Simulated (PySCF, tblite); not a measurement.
# C5H12BNSi2: geometry, infrared bands and NMR shifts

Wanted: the infrared bands and NMR shifts of C5H12BNSi2 (`C=C1BN([SiH3])[SiH2]/C1=C\C`), by calculation.

Computed with tblite 0.8.0 and PySCF 2.14.0, with density-fitted response routines of our own, on a single molecule in the gas phase. Atoms are numbered from 0 throughout.

## 1. The starting structure

21 atoms, charge 0, multiplicity 1; geometry from: force field or distance geometry start.

Bonds of the start (Å): C0–C1 1.33, C1–B2 1.57, B2–N3 1.50, N3–Si4 1.77, N3–Si5 1.79, Si5–C6 1.86, C6–C7 1.32, C7–C8 1.48, C6–C1 1.47, C0–H9 1.11, C0–H10 1.08, B2–H11 1.18, Si4–H12 1.48, Si4–H13 1.49, Si4–H14 1.46, Si5–H15 1.44, Si5–H16 1.49, C7–H17 1.09, C8–H18 1.13, C8–H19 1.11, C8–H20 1.10.

## 2. Optimising the geometry with GFN2-xTB

What the job is given:

```
{"job": {"kind": "relax", "xc": "GFN2-xTB", "basis": "xTB"}, "charge": 0, "multiplicity": 1}
C      0.347000     2.453900     0.005100
C      0.304900     1.178200    -0.355000
B      1.438700     0.370800    -1.090000
N      1.578800    -1.023700    -0.545500
Si     2.832300    -0.989700     0.710200
Si    -0.053700    -1.438700     0.067700
C     -0.810100     0.257000    -0.088800
C     -2.078600     0.587200     0.018000
C     -3.050800    -0.493700     0.279900
H     -0.515000     2.914400     0.535900
H      1.192100     3.093900    -0.212800
H      2.160200     0.821000    -1.912800
H      3.518600    -2.300300     0.793900
H      3.883000    -0.052100     0.225100
H      2.370100    -0.554400     2.019500
H     -0.747900    -2.441700    -0.702100
H      0.002500    -1.763800     1.521400
H     -2.375900     1.633100    -0.104500
H     -3.952800    -0.324900    -0.376600
H     -2.637800    -1.495900     0.054400
H     -3.414300    -0.413700     1.311100
```

Command:

```console
$ OMP_NUM_THREADS=1 python probes_run.py task.json out
```

The driver reads the jobs from task.json and runs them one after another.

The log of the run:

```text
step      E/eV     max force
  0    -664.59228    1.862
  1    -664.76127    1.098
  2    -664.85191    0.845
  3    -664.90423    0.504
  4    -664.95757    0.468
  5    -664.99337    0.482
  6    -665.03011    0.533
  7    -665.07107    0.616
  8    -665.11708    0.548
  9    -665.14488    0.368
 10    -665.16437    0.326
 11    -665.18466    0.362
 12    -665.20847    0.430
 13    -665.23207    0.328
 14    -665.25068    0.282
 15    -665.26502    0.252
 16    -665.28136    0.328
 17    -665.29995    0.328
 18    -665.31478    0.326
 19    -665.32722    0.259
 20    -665.33948    0.266
 21    -665.35252    0.268
 22    -665.36807    0.339
 23    -665.38262    0.333
 24    -665.39387    0.237
 25    -665.40328    0.259
 26    -665.41342    0.259
 27    -665.42733    0.270
 28    -665.44511    0.338
 29    -665.46328    0.323
 30    -665.48048    0.257
 31    -665.49896    0.372
 32    -665.52048    0.384
 33    -665.54255    0.339
 34    -665.55945    0.398
 35    -665.57532    0.264
 36    -665.59049    0.249
 37    -665.60618    0.246
 38    -665.62094    0.271
 39    -665.63103    0.387
 40    -665.63945    0.202
 41    -665.64632    0.177
 42    -665.65648    0.175
 43    -665.66209    0.201
 44    -665.66977    0.167
 45    -665.67480    0.150
 46    -665.68125    0.156
 47    -665.68830    0.166
 48    -665.69496    0.172
 49    -665.70036    0.156
 50    -665.70504    0.183
 51    -665.70984    0.232
 52    -665.71492    0.196
 53    -665.72192    0.163
 54    -665.72579    0.155
 55    -665.73177    0.164
 56    -665.73593    0.122
 57    -665.73916    0.130
 58    -665.74200    0.167
 59    -665.74509    0.150
 60    -665.74791    0.103
 61    -665.74987    0.095
 62    -665.75139    0.088
 63    -665.75273    0.104
 64    -665.75405    0.091
 65    -665.75519    0.074
 66    -665.75619    0.071
 67    -665.75700    0.085
 68    -665.75790    0.073
 69    -665.75866    0.060
 70    -665.75922    0.053
 71    -665.75960    0.043
 72    -665.75985    0.043
 73    -665.76002    0.027
 74    -665.76016    0.027
 75    -665.76031    0.027
 76    -665.76051    0.035
 77    -665.76075    0.036
 78    -665.76099    0.036
 79    -665.76121    0.035
 80    -665.76144    0.033
 81    -665.76168    0.031
 82    -665.76193    0.032
 83    -665.76214    0.032
 84    -665.76231    0.025
 85    -665.76245    0.021
 86    -665.76257    0.020
 87    -665.76266    0.019
 88    -665.76272    0.020
 89    -665.76279    0.020
 90    -665.76286    0.018
 91    -665.76295    0.026
 92    -665.76302    0.028
 93    -665.76310    0.022
 94    -665.76317    0.023
 95    -665.76325    0.023
 96    -665.76331    0.015
 97    -665.76334    0.010
 98    -665.76336    0.013
 99    -665.76339    0.016
100    -665.76344    0.023
101    -665.76353    0.031
102    -665.76362    0.027
103    -665.76370    0.018
104    -665.76374    0.014
105    -665.76378    0.013
106    -665.76384    0.021
107    -665.76390    0.021
108    -665.76395    0.013
109    -665.76400    0.018
110    -665.76406    0.022
111    -665.76415    0.019
112    -665.76426    0.018
113    -665.76434    0.014
114    -665.76439    0.013
115    -665.76443    0.014
116    -665.76450    0.017
117    -665.76462    0.024
118    -665.76480    0.029
119    -665.76496    0.025
120    -665.76506    0.024
121    -665.76512    0.019
122    -665.76519    0.021
123    -665.76530    0.021
124    -665.76544    0.022
125    -665.76553    0.025
126    -665.76562    0.023
127    -665.76571    0.020
128    -665.76580    0.018
129    -665.76586    0.017
130    -665.76592    0.017
131    -665.76598    0.018
132    -665.76607    0.031
133    -665.76624    0.040
134    -665.76646    0.040
135    -665.76675    0.038
136    -665.76706    0.041
137    -665.76725    0.048
138    -665.76755    0.040
139    -665.76772    0.026
140    -665.76788    0.019
141    -665.76797    0.022
142    -665.76808    0.021
143    -665.76818    0.018
144    -665.76827    0.018
145    -665.76833    0.018
146    -665.76837    0.014
147    -665.76842    0.018
148    -665.76848    0.022
149    -665.76854    0.021
150    -665.76860    0.019
151    -665.76865    0.018
152    -665.76869    0.016
153    -665.76874    0.017
154    -665.76878    0.015
155    -665.76882    0.018
156    -665.76887    0.014
157    -665.76891    0.013
158    -665.76895    0.012
159    -665.76900    0.016
160    -665.76906    0.020
161    -665.76913    0.023
162    -665.76921    0.026
163    -665.76928    0.018
164    -665.76934    0.017
165    -665.76938    0.017
166    -665.76943    0.018
167    -665.76948    0.016
168    -665.76953    0.013
169    -665.76957    0.013
170    -665.76963    0.021
171    -665.76969    0.023
172    -665.76977    0.018
173    -665.76983    0.024
174    -665.76990    0.024
175    -665.76998    0.022
176    -665.77005    0.018
177    -665.77011    0.017
178    -665.77014    0.013
179    -665.77017    0.012
180    -665.77021    0.013
181    -665.77024    0.012
182    -665.77027    0.011
183    -665.77029    0.010
```

Along the way: (not every step is listed)

```csv
step,energy from step 0 (eV),largest force (eV/Å)
0,0.0000,1.8619
1,-0.1690,1.0977
2,-0.2596,0.8451
3,-0.3120,0.5041
4,-0.3653,0.4678
5,-0.4011,0.4823
6,-0.4378,0.5328
7,-0.4788,0.6165
8,-0.5248,0.5483
25,-0.8110,0.2585
42,-1.0642,0.1748
59,-1.1528,0.1503
76,-1.1682,0.0348
93,-1.1708,0.0218
110,-1.1718,0.0217
127,-1.1734,0.0198
144,-1.1760,0.0181
161,-1.1769,0.0234
178,-1.1779,0.0127
179,-1.1779,0.0119
180,-1.1779,0.0127
181,-1.1780,0.0122
182,-1.1780,0.0114
183,-1.1780,0.0101
```

Distances of close pairs at the start and the end, largest changes first:

```
   bond  before (Å)  after (Å)  change (Å)
  B2–N3       1.504      1.412      -0.091
 C8–H18       1.128      1.091      -0.038
 N3–Si4       1.775      1.740      -0.034
 N3–Si5       1.793      1.760      -0.032
  C0–H9       1.112      1.080      -0.032
Si4–H13       1.489      1.460      -0.030
Si5–H15       1.442      1.468      +0.025
Si5–H16       1.491      1.468      -0.023
```

The end geometry stands in the next job.

## 3. Infrared spectrum with GFN2-xTB

What the job is given:

```
{"job": {"kind": "ir", "xc": "GFN2-xTB", "basis": "xTB"}, "charge": 0, "multiplicity": 1}
C     -0.116355     2.700958    -0.475247
C      0.175064     1.409839    -0.290469
B      1.618755     0.805259    -0.298974
N      1.675656    -0.526787     0.167271
Si     3.107652    -1.497692     0.355788
Si     0.089621    -1.170401     0.579016
C     -0.829963     0.383267     0.056251
C     -2.149546     0.526646    -0.073920
C     -3.159641    -0.513678     0.265104
H     -1.112474     3.108587    -0.384404
H      0.658003     3.409643    -0.719307
H      2.583599     1.380692    -0.629485
H      2.953071    -2.690828    -0.482472
H      4.262874    -0.705865    -0.055181
H      3.202678    -1.882966     1.768225
H     -0.161202    -2.367828    -0.232011
H      0.040635    -1.490346     2.011030
H     -2.566399     1.452776    -0.454292
H     -3.751445    -0.765698    -0.615627
H     -2.681458    -1.414270     0.641655
H     -3.848042    -0.134365     1.021281
```

The log of the run:

```text
mode    cm-1     km/mol
  1      33.4      0.29
  2      56.9      0.75
  3      87.0      0.22
  4     135.0      1.14
  5     141.4      0.55
  6     177.7      0.18
  7     214.4      0.33
  8     255.4      0.89
  9     275.6      0.33
 10     318.1      2.42
 11     332.5      1.35
 12     443.3      5.09
 13     480.9      5.17
 14     487.2     11.03
 15     518.9     56.75
 16     552.2      1.70
 17     559.4     20.36
 18     607.5    155.44
 19     623.4     39.91
 20     650.2     30.80
 21     685.7     10.58
 22     706.5    283.40
 23     746.1      9.88
 24     769.4    244.22
 25     771.5     45.93
 26     782.5    285.76
 27     809.5    580.28
 28     830.9     21.40
 29     878.7     13.84
 30     895.4     26.84
 31     954.6    249.78
 32     975.9      6.81
 33    1024.3      1.77
 34    1025.9     59.71
 35    1056.7    107.36
 36    1141.4      9.43
 37    1211.2      6.60
 38    1287.0    327.93
 39    1302.9    179.46
 40    1398.5      5.18
 41    1416.4      2.50
 42    1477.2      2.09
 43    1480.3     11.92
 44    1636.3     21.82
 45    1673.6     50.63
 46    2202.8     72.01
 47    2221.5    420.14
 48    2225.5    429.71
 49    2236.3    364.83
 50    2286.3    290.24
 51    2619.1    202.48
 52    2984.1     24.37
 53    3001.0     36.16
 54    3021.1     23.74
 55    3045.4     56.98
 56    3066.1     56.91
 57    3103.4     38.72
```

Which atoms move in the most intense modes:

```csv
cm⁻¹,km/mol,atoms
706,283.4,"H15 32 %, H16 28 %, Si5 20 %"
782,285.8,"H15 28 %, H16 27 %, H14 15 %, H13 12 %"
810,580.3,"H14 27 %, H12 27 %, H13 17 %"
1287,327.9,"B2 33 %, N3 28 %, H17 25 %"
2222,420.1,"H14 71 %, H15 25 %"
2226,429.7,"H12 63 %, H16 31 %"
2236,364.8,"H15 40 %, H16 26 %, H12 24 %"
2286,290.2,H13 96 %
```

## 4. Nuclear shieldings: PBE0/pcSseg-1

The job, as its differences from that of step 3:

```diff
@@ -1,2 +1,2 @@
-{"job": {"kind": "ir", "xc": "GFN2-xTB", "basis": "xTB"}, "charge": 0, "multiplicity": 1}
+{"job": {"kind": "nmr", "xc": "PBE0", "basis": "pcSseg-1"}, "charge": 0, "multiplicity": 1}
 C     -0.116355     2.700958    -0.475247
```

Method: GIAO PBE0/pcSseg-1 NMR shielding, non-relativistic, gas phase.

The log of the run:

```text
coarse grid: 18272 points
cycle   1  E = -855.6161430717  dE =  1.031e+00  |g| = 5.357e-01  |ddm| = 4.276e+00
cycle   2  E = -855.5608202516  dE =  5.532e-02  |g| = 7.222e-01  |ddm| = 1.220e+00
cycle   3  E = -855.6846901474  dE = -1.239e-01  |g| = 1.441e-01  |ddm| = 8.110e-01
cycle   4  E = -855.6893906195  dE = -4.700e-03  |g| = 3.989e-02  |ddm| = 1.563e-01
cycle   5  E = -855.6897694085  dE = -3.788e-04  |g| = 1.520e-02  |ddm| = 4.736e-02
cycle   6  E = -855.6898226469  dE = -5.324e-05  |g| = 4.068e-03  |ddm| = 1.535e-02
cycle   7  E = -855.6898266297  dE = -3.983e-06  |g| = 7.226e-04  |ddm| = 4.815e-03
final grid: 166560 points
cycle   8  E = -855.7387321596  dE = -3.983e-05  |g| = 7.918e-03  |ddm| = 3.878e-02
cycle   9  E = -855.7387248329  dE =  7.327e-06  |g| = 9.658e-03  |ddm| = 1.784e-02
cycle  10  E = -855.7387482084  dE = -2.338e-05  |g| = 1.734e-03  |ddm| = 1.038e-02
cycle  11  E = -855.7387488975  dE = -6.891e-07  |g| = 3.366e-04  |ddm| = 1.645e-03
cycle  12  E = -855.7387489247  dE = -2.724e-08  |g| = 1.054e-04  |ddm| = 4.217e-04
cycle  13  E = -855.7387489271  dE = -2.352e-09  |g| = 4.079e-05  |ddm| = 1.259e-04
cycle  14  E = -855.7387489274  dE = -3.818e-10  |g| = 9.996e-06  |ddm| = 4.431e-05
converged SCF energy = -855.7387489274

GIAO shielding tensors (ppm)
atom      isotropic    diamagn.    paramagn.     s11        s22        s33       span
  0 C       55.140     254.992    -199.852    -55.289     53.272    167.436    222.724
  1 C       28.478     258.602    -230.123    -80.447      7.621    158.260    238.708
  2 B       53.226     196.365    -143.139     28.237     40.219     91.223     62.986
  3 N      154.010     331.461    -177.451     36.171    160.998    264.860    228.689
  4 Si     395.960     879.003    -483.043    347.455    374.693    465.732    118.277
  5 Si     367.740     884.560    -516.820    299.201    358.709    445.309    146.108
  6 C       44.123     263.310    -219.187    -51.415     52.589    131.196    182.611
  7 C       44.281     256.589    -212.308    -67.814     38.227    162.429    230.243
  8 C      160.027     250.645     -90.617    147.360    150.286    182.436     35.076
  9 H       25.195      33.110      -7.915     22.674     23.864     29.046      6.371
 10 H       25.686      30.450      -4.765     23.168     24.480     29.408      6.241
 11 H       26.371      32.240      -5.869     25.019     25.563     28.531      3.512
 12 H       26.754      28.256      -1.502     23.219     25.293     31.751      8.531
 13 H       26.666      27.991      -1.326     23.269     25.406     31.322      8.053
 14 H       26.780      28.055      -1.275     23.332     25.225     31.785      8.453
 15 H       26.242      31.776      -5.534     22.283     26.015     30.428      8.146
 16 H       26.265      31.398      -5.133     22.517     25.630     30.648      8.131
 17 H       24.665      34.981     -10.316     22.209     23.663     28.123      5.914
 18 H       29.312      28.732       0.580     25.994     26.892     35.050      9.055
 19 H       30.178      32.133      -1.956     25.783     31.135     33.615      7.831
 20 H       29.447      28.272       1.175     25.866     27.067     35.406      9.540
```

Run time: 90 s. Hardware: 1 thread of Arm Neoverse N1, shared host; peak memory 1 GiB.

The references, computed at this level on geometries of the same kind, shield at (ppm): 1H TMS 31.72, 13C TMS 186.9, 29Si TMS 349.2, 15N NH3 267.7, 11B BF3·OEt2 100.1. Their shielding less the atom's gives the shift. The references are single molecules in the gas phase, so shifts against H2O, NH3, PH3, H3PO4 or CFCl3 are not on the usual liquid scales and can be off by tens of ppm. Atoms listed in one row are averaged.

```
        atoms                                                 environment  σ (ppm)  δ (ppm)  δ scaled to CDCl3
           C1                             fully substituted alkene carbon     28.5    158.4              152.7
           C6                             fully substituted alkene carbon     44.1    142.8              137.5
           C7                                                   alkene CH     44.3    142.6              137.3
           C0                                        terminal =CH2 carbon     55.1    131.8              126.7
           C8                                       allylic methyl carbon    160.0     26.9               24.3
          H17                                    hydrogen on an alkene CH    24.67     7.05               6.75
           H9                          hydrogen on a terminal =CH2 carbon    25.19     6.52               6.25
          H10                          hydrogen on a terminal =CH2 carbon    25.69     6.03               5.79
     H15, H16  hydrogen on a silicon bonded to C, N, in a 5-membered ring    26.25     5.46                  –
          H11    hydrogen on a boron bonded to C, N, in a 5-membered ring    26.37     5.35                  –
H12, H13, H14                           hydrogen on a silicon bonded to N    26.73     4.98                  –
H18, H19, H20                        hydrogen on an allylic methyl carbon    29.65     2.07               2.06
           B2               boron bonded to C, N, H, in a 5-membered ring     53.2     46.8                  –
           N3            nitrogen bonded to B, 2 Si, in a 5-membered ring    154.0    113.7                  –
          Si5           silicon bonded to C, N, 2 H, in a 5-membered ring    367.7    -18.6                  –
          Si4                                    silicon bonded to N, 3 H    396.0    -46.8                  –
```

The scaled column applies a straight-line fit of computed shieldings to shifts measured in CDCl3 (root-mean-square error 0.16 ppm for H, 1.9 ppm for C).

The run also stored atomic charges by several schemes (e):

```csv
atoms,Mulliken,IAO,Hirshfeld,ESP fit
C0,-0.08,-0.27,-0.08,-0.38
C1,-0.38,-0.12,-0.08,-0.12
B2,0.45,0.10,0.13,0.32
N3,-0.90,-0.75,-0.28,-0.40
Si4,0.64,0.75,0.36,0.44
Si5,0.77,0.85,0.37,0.53
C6,-0.40,-0.28,-0.10,-0.22
C7,-0.15,-0.10,-0.03,0.05
C8,-0.22,-0.42,-0.11,-0.45
```

Mayer bond orders: C0–C1 1.94, C1–B2 0.91, B2–N3 1.21, N3–Si4 0.88, N3–Si5 0.86, Si5–C6 0.90, C6–C7 1.82, C7–C8 1.09, C6–C1 1.08.

Ring of atoms C1, B2, N3, Si5, C6: NICS(0) 0.6, NICS(1) -2.5, NICS(1)zz -0.4 ppm (means of both faces).

## 5. Results

| quantity | value |
| --- | --- |
| strongest single infrared mode (GFN2-xTB) | 810 cm⁻¹, 580 km/mol |
| zero-point energy (GFN2-xTB) | 94.2 kcal/mol |
| 13C shifts against TMS (PBE0/pcSseg-1) | 158.4, 142.8, 142.6, 131.8, 26.9 ppm |
| 1H shifts against TMS (PBE0/pcSseg-1, means over atoms taken as alike) | 7.05, 6.52, 6.03, 5.46, 5.35, 4.98, 2.07 ppm |
| 11B shifts against BF3·OEt2 (PBE0/pcSseg-1) | 46.8 ppm |
| 15N shifts against NH3 (PBE0/pcSseg-1) | 113.7 ppm |
| 29Si shifts against TMS (PBE0/pcSseg-1) | -18.6, -46.8 ppm |

In words: The optimisation took 183 steps and gained 1.178 eV; among the close pairs (by a distance rule), B2–N3 changed most, from 1.504 to 1.412 Å. No mode is imaginary among the 57: a minimum at this level. The strongest single mode, at 810 cm⁻¹, is carried by H14, H12, H13. GFN2-xTB is a fitted tight-binding method: band positions and strengths are rough. Its intensities can rank the bands wrongly. H17 (hydrogen on an alkene CH) lies farthest downfield among hydrogen, at 7.05 ppm; attached to an sp2 carbon and in the plane of the double bond.
